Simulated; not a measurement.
**GeH6NSi: rigid scan of one bond angle, by script**

A script is to give a rigid scan of one bond angle; the system is GeH6NSi.

Program: an electronic-structure code, driven from Python. Level of theory: CAM-B3LYP/def2-SVP. These are calculated values, not measurements.

## 1. The system

Bond lengths: Si1–N2 1.725 Å, N2–Ge3 1.856 Å, Si1–H4 1.420 Å, Si1–H5 1.515 Å, Si1–H6 1.505 Å, Ge3–H7 1.607 Å, Ge3–H8 1.494 Å, Ge3–H9 1.590 Å. Angles: Si1–N2–Ge3 105.7°, N2–Si1–H4 111.1°, N2–Si1–H5 110.7°, N2–Si1–H6 111.9°, H4–Si1–H5 106.7°, H4–Si1–H6 110.3°, H5–Si1–H6 105.8°, N2–Ge3–H7 107.9°, N2–Ge3–H8 110.6°, N2–Ge3–H9 110.3°, H7–Ge3–H8 108.5°, H7–Ge3–H9 106.9°, H8–Ge3–H9 112.5°.

The script holds or builds the structure itself.

## 2. The code

The input, geh6nsi.py:

```python
import dft as az
from ase import Atoms

atoms = Atoms(["Si", "N", "Ge", "H", "H", "H", "H", "H", "H"], positions=[
    (-0.6103, 0.9529, -0.8571),
    (0.9672, 0.336, -0.5319),
    (0.7399, -0.9612, 0.7766),
    (-1.4677, -0.0685, -1.3458),
    (-0.5571, 2.0256, -1.9261),
    (-1.2171, 1.6098, 0.3533),
    (2.1855, -1.5683, 1.1284),
    (-0.1298, -2.0677, 0.2744),
    (0.1779, -0.3048, 2.1111),
])

first = (
    az.Crystal.molecule_from_ase(atoms).calculation()
    .basis(gaussian="def2-SVP")
    .functional("CAM-B3LYP")
    .spin("collinear", total=1)
    .relax(force_tolerance=0.02, max_steps=80)
)
atoms.positions = first.run().report["positions_ang"]

rows = []
for angle in [90, 100, 110, 120, 135, 150, 165, 179]:
    bent = atoms.copy()
    bent.set_angle(2, 1, 0, angle, indices=[0, 3, 4, 5])
    setup = (
        az.Crystal.molecule_from_ase(bent).calculation()
        .basis(gaussian="def2-SVP")
        .functional("CAM-B3LYP")
        .spin("collinear", total=1)
    )
    rows.append((angle, setup.run().report["free_energy_ev"]))
floor = min(e for _, e in rows)
for angle, e in rows:
    print(f"angle Ge2-N1-Si0 = {angle:3d} deg   {1000 * (e - floor):9.1f} meV")
```

## 3. The calls as engine input

The engine receives this input (first run):

```yaml
crystal:
  periodic: [false, false, false]
  atoms:
    - { symbol: Si, position_ang: [-0.6103, 0.9529, -0.8571] }
    - { symbol: "N", position_ang: [0.9672, 0.336, -0.5319] }
    - { symbol: Ge, position_ang: [0.7399, -0.9612, 0.7766] }
    - { symbol: H, position_ang: [-1.4677, -0.0685, -1.3458] }
    - { symbol: H, position_ang: [-0.5571, 2.0256, -1.9261] }
    - { symbol: H, position_ang: [-1.2171, 1.6098, 0.3533] }
    - { symbol: H, position_ang: [2.1855, -1.5683, 1.1284] }
    - { symbol: H, position_ang: [-0.1298, -2.0677, 0.2744] }
    - { symbol: H, position_ang: [0.1779, -0.3048, 2.1111] }
basis:
  gaussian:
    orbitals: def2-SVP
hamiltonian:
  xc: cam_b3lyp
magnetization:
  spin_polarized: true
  initial_magnetization: 1.0
relax:
  f_tol: 0.02
  max_steps: 80
```

## 4. Running it

Run with:

```bash
$ python geh6nsi.py
```

Standard output:

```text
angle Ge2-N1-Si0 =  90 deg      1596.6 meV
angle Ge2-N1-Si0 = 100 deg       604.9 meV
angle Ge2-N1-Si0 = 110 deg       209.1 meV
angle Ge2-N1-Si0 = 120 deg        53.4 meV
angle Ge2-N1-Si0 = 135 deg         0.0 meV
angle Ge2-N1-Si0 = 150 deg        32.1 meV
angle Ge2-N1-Si0 = 165 deg        84.3 meV
angle Ge2-N1-Si0 = 179 deg       117.4 meV
```

It took 5.2 min on 1 thread of Arm Neoverse V1, shared host; peak memory 0.42 GiB.

## 5. The relaxation of run 0, step by step

Step by step:

| step | energy from step 1 (eV) | largest force component (eV/Å) |
| --- | --- | --- |
| 1 | 0.0000 | 2.8059 |
| 2 | -0.3229 | 0.4582 |
| 3 | -0.3630 | 0.2366 |
| 4 | -0.3974 | 0.1435 |
| 5 | -0.3950 | 0.3531 |
| 6 | -0.3996 | 0.0239 |
| 7 | -0.4018 | 0.0805 |
| 8 | -0.4051 | 0.2289 |
| 9 | -0.4078 | 0.1372 |
| 10 | -0.4092 | 0.2243 |
| 11 | -0.4112 | 0.1782 |
| 12 | -0.4120 | 0.1201 |
| 13 | -0.4155 | 0.0756 |
| 14 | -0.4173 | 0.0222 |
| 15 | -0.4177 | 0.0056 |
| 16 | -0.4178 | 0.0551 |
| 17 | -0.4180 | 0.0184 |

Step 1 is the start. Step 5 was tried and not accepted.

Before: Bond lengths: Si1–N2 1.725 Å, N2–Ge3 1.856 Å, Si1–H4 1.420 Å, Si1–H5 1.515 Å, Si1–H6 1.505 Å, Ge3–H7 1.607 Å, Ge3–H8 1.494 Å, Ge3–H9 1.590 Å. Angles: Si1–N2–Ge3 105.7°, N2–Si1–H4 111.1°, N2–Si1–H5 110.7°, N2–Si1–H6 111.9°, H4–Si1–H5 106.7°, H4–Si1–H6 110.3°, H5–Si1–H6 105.8°, N2–Ge3–H7 107.9°, N2–Ge3–H8 110.6°, N2–Ge3–H9 110.3°, H7–Ge3–H8 108.5°, H7–Ge3–H9 106.9°, H8–Ge3–H9 112.5°.

After: Bond lengths: Si1–N2 1.739 Å, N2–Ge3 1.839 Å, Si1–H4 1.495 Å, Si1–H5 1.489 Å, Si1–H6 1.493 Å, Ge3–H7 1.534 Å, Ge3–H8 1.541 Å, Ge3–H9 1.536 Å. Angles: Si1–N2–Ge3 134.3°, N2–Si1–H4 115.5°, N2–Si1–H5 108.9°, N2–Si1–H6 106.0°, H4–Si1–H5 108.5°, H4–Si1–H6 108.6°, H5–Si1–H6 109.3°, N2–Ge3–H7 107.0°, N2–Ge3–H8 113.4°, N2–Ge3–H9 105.8°, H7–Ge3–H8 110.2°, H7–Ge3–H9 110.3°, H8–Ge3–H9 110.1°.

Run 0 is this relaxation; the runs after it count from 1.

## 6. The runs side by side

One row for each of the 8 runs:

| run | energy from run 5 (eV) | <S²> | SCF cycles | CPU time (s) |
| --- | --- | --- | --- | --- |
| 1 | 1.5966 | 0.76 | 27 | 9.4 |
| 2 | 0.6049 | 0.76 | 29 | 11 |
| 3 | 0.2091 | 0.75 | 28 | 11 |
| 4 | 0.0534 | 0.75 | 28 | 10 |
| 5 | 0.0000 | 0.75 | 33 | 11 |
| 6 | 0.0321 | 0.75 | 40 | 16 |
| 7 | 0.0843 | 0.75 | 41 | 16 |
| 8 | 0.1174 | 0.75 | 43 | 17 |

## 7. What came out

```
                     quantity                    value
                runs compared                        8
angle Ge2-N1-Si0 (as printed)  179 deg       117.4 meV
```

What this shows: All 8 runs converged (27 to 43 cycles). Run 0: After 15 moves the largest shift is 0.772 Å, of atom 2 (N). The scan is rigid, and the energies are electronic, in a modest basis. The zero is the lowest point of the grid, which needn't be the minimum. The species is open-shell (spin multiplicity 2).
